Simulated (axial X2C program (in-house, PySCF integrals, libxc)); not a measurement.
# A two-component session on PdLi⁺: properties at the nuclei

Aim: properties at the nuclei of PdLi⁺, with spin–orbit coupling in the Hamiltonian from the start.

Method: two-component X2C with atomic mean-field terms, Pd dyall-cv3z, Li dyall-cv3z; program: an in-house X2C program for linear molecules on PySCF integrals.

All values are calculated.

## (1) Input

File task.json:

```json
{"zs": [46, 3], "q": 1, "bas": ["dyall-cv3z", "dyall-cv3z"], "r0": 2.53, "levels": ["PBE0", "HF", "PBE", "r2SCAN", "TPSSh"], "nst": 3}
```

Keys: zs atomic numbers; q charge; bas basis sets; r0 starting distance in Å; levels methods (HF also brings MP2); nst determinants followed.

On the command line:

```sh
$ python soeom.py task.json out
```

Nuclei are Gaussian, cores are contracted, and the Gaunt term is on.

## (2) Expectation values, lowest determinant

R = 2.434 Å. State: Ω = 0 (closed shell).

Output of the PBE0 run:

```text
two-component X2C + atomic mean field  PBE0
basis functions 191  fitting functions 858  grid points 5084
iter        total energy     max residual
   1      -5050.219265690     4.31e-05
   2      -5050.219265693     1.18e-05
   3      -5050.219265693     6.63e-06
converged
one-electron -7014.62541366  Coulomb 2083.70428041  exact exchange -36.10412634  xc functional -110.57713901  nuclear repulsion 30.00265206  atomic mean-field constant -2.61951915
```

The highest occupied spinor is 100% Pd d.

```tsv
level	qzz Pd (a.u.)	qzz Li (a.u.)
PBE0	1.29	-0.02
HF	1.83	-0.01
PBE	1.05	-0.02
r2SCAN	1.38	-0.02
TPSSh	1.31	-0.02
```

Eeff is the effective electric field on the electron dipole moment in this Ω state and Ws the scalar–pseudoscalar constant (defined with the proton number Z and per Ω); A∥ is the parallel hyperfine constant, which follows by multiplying with the nuclear g factor gI = μI/(I μN); qzz is the electric field gradient, eQq0 = 234.96 MHz × Q/barn × qzz. The operators were transformed with the bare-nucleus X2C matrices.

## (3) Expectation values, a higher determinant

R = 2.434 Å. State: Ω = 3 (unpaired: ω = 1/2, ω = 5/2), 0.80 eV above the lowest in the PBE0 search for states (made at or near this distance, with looser thresholds).

Output of the PBE0 run:

```text
two-component X2C + atomic mean field  PBE0
basis functions 191  fitting functions 858  grid points 5084
iter        total energy     max residual
   1      -5050.189906373     7.03e-05
   2      -5050.189906373     4.48e-06
converged
one-electron -7009.80774513  Coulomb 2078.79122017  exact exchange -36.08303853  xc functional -110.47347579  nuclear repulsion 30.00265206  atomic mean-field constant -2.61951915
```

The highest occupied spinor is 56% Pd s, 20% Li s, 18% Li p.

```tsv
level	Eeff magnitude (GV/cm)	Ws magnitude Pd (kHz)	A∥/gI Pd (MHz)	qzz Pd (a.u.)	A∥/gI Li (MHz)	qzz Li (a.u.)
PBE0	4.47	0.795	1530	-4.00	11.5	-0.02
HF	5.32	0.969	1250	-4.10	15.6	-0.01
PBE	3.85	0.68	1590	-4.01	10.2	-0.02
r2SCAN	4.52	0.805	1600	-4.04	11.7	-0.02
TPSSh	4.34	0.769	1560	-3.99	11.1	-0.02
```

## (4) Expectation values, a higher determinant

R = 2.434 Å. State: Ω = 2 (unpaired: ω = 1/2, ω = 3/2), 0.95 eV above the lowest in the PBE0 search for states (made at or near this distance, with looser thresholds).

Output of the PBE0 run:

```text
two-component X2C + atomic mean field  PBE0
basis functions 191  fitting functions 858  grid points 5084
iter        total energy     max residual
   1      -5050.184217575     1.40e-05
   2      -5050.184217577     7.49e-06
converged
one-electron -7009.96477849  Coulomb 2078.95692334  exact exchange -36.08310985  xc functional -110.47638548  nuclear repulsion 30.00265206  atomic mean-field constant -2.61951915
```

The highest occupied spinor is 54% Pd s, 20% Li s, 18% Li p.

```tsv
level	Eeff magnitude (GV/cm)	Ws magnitude Pd (kHz)	A∥/gI Pd (MHz)	qzz Pd (a.u.)	A∥/gI Li (MHz)	qzz Li (a.u.)
PBE0	5.05	1.34	1970	2.02	18.8	-0.01
HF	5.77	1.57	1600	0.92	25.7	-0.01
PBE	4.38	1.16	2060	2.25	16.7	-0.02
r2SCAN	5.28	1.4	2090	2.37	19.6	-0.01
TPSSh	4.96	1.31	2010	2.25	18.5	-0.01
```

## (5) Summary of results

| quantity | value |
| --- | --- |
| lowest state | Ω = 0 (closed shell) |
| qzz Pd (a.u.), PBE0 | 1.29 |
| qzz Li (a.u.), PBE0 | -0.02 |
| higher state | Ω = 3 (unpaired: ω = 1/2, ω = 5/2) |
| Eeff magnitude (GV/cm), PBE0, higher state | 4.47 |
| Ws magnitude Pd (kHz), PBE0, higher state | 0.795 |
| A∥/gI Pd (MHz), PBE0, higher state | 1530 |
| qzz Pd (a.u.), PBE0, higher state | -4.00 |
| higher state | Ω = 2 (unpaired: ω = 1/2, ω = 3/2) |
| Eeff magnitude (GV/cm), PBE0, higher state | 5.05 |
| Ws magnitude Pd (kHz), PBE0, higher state | 1.34 |
| A∥/gI Pd (MHz), PBE0, higher state | 1970 |
| qzz Pd (a.u.), PBE0, higher state | 2.02 |

**Reading.** The expectation values come from single determinants. Eeff is the effective electric field on the electron dipole moment in this Ω state and Ws the scalar–pseudoscalar constant (defined with the proton number Z and per Ω); A∥ is the parallel hyperfine constant, which follows by multiplying with the nuclear g factor gI = μI/(I μN); qzz is the electric field gradient, eQq0 = 234.96 MHz × Q/barn × qzz. The operators were transformed with the bare-nucleus X2C matrices.

Timing: 3 timed runs behind this (inputs of 2 atoms) needed 4.5 to 6.6 s of wall time each, on one thread of Arm Neoverse N1. The hosts were shared with other jobs.
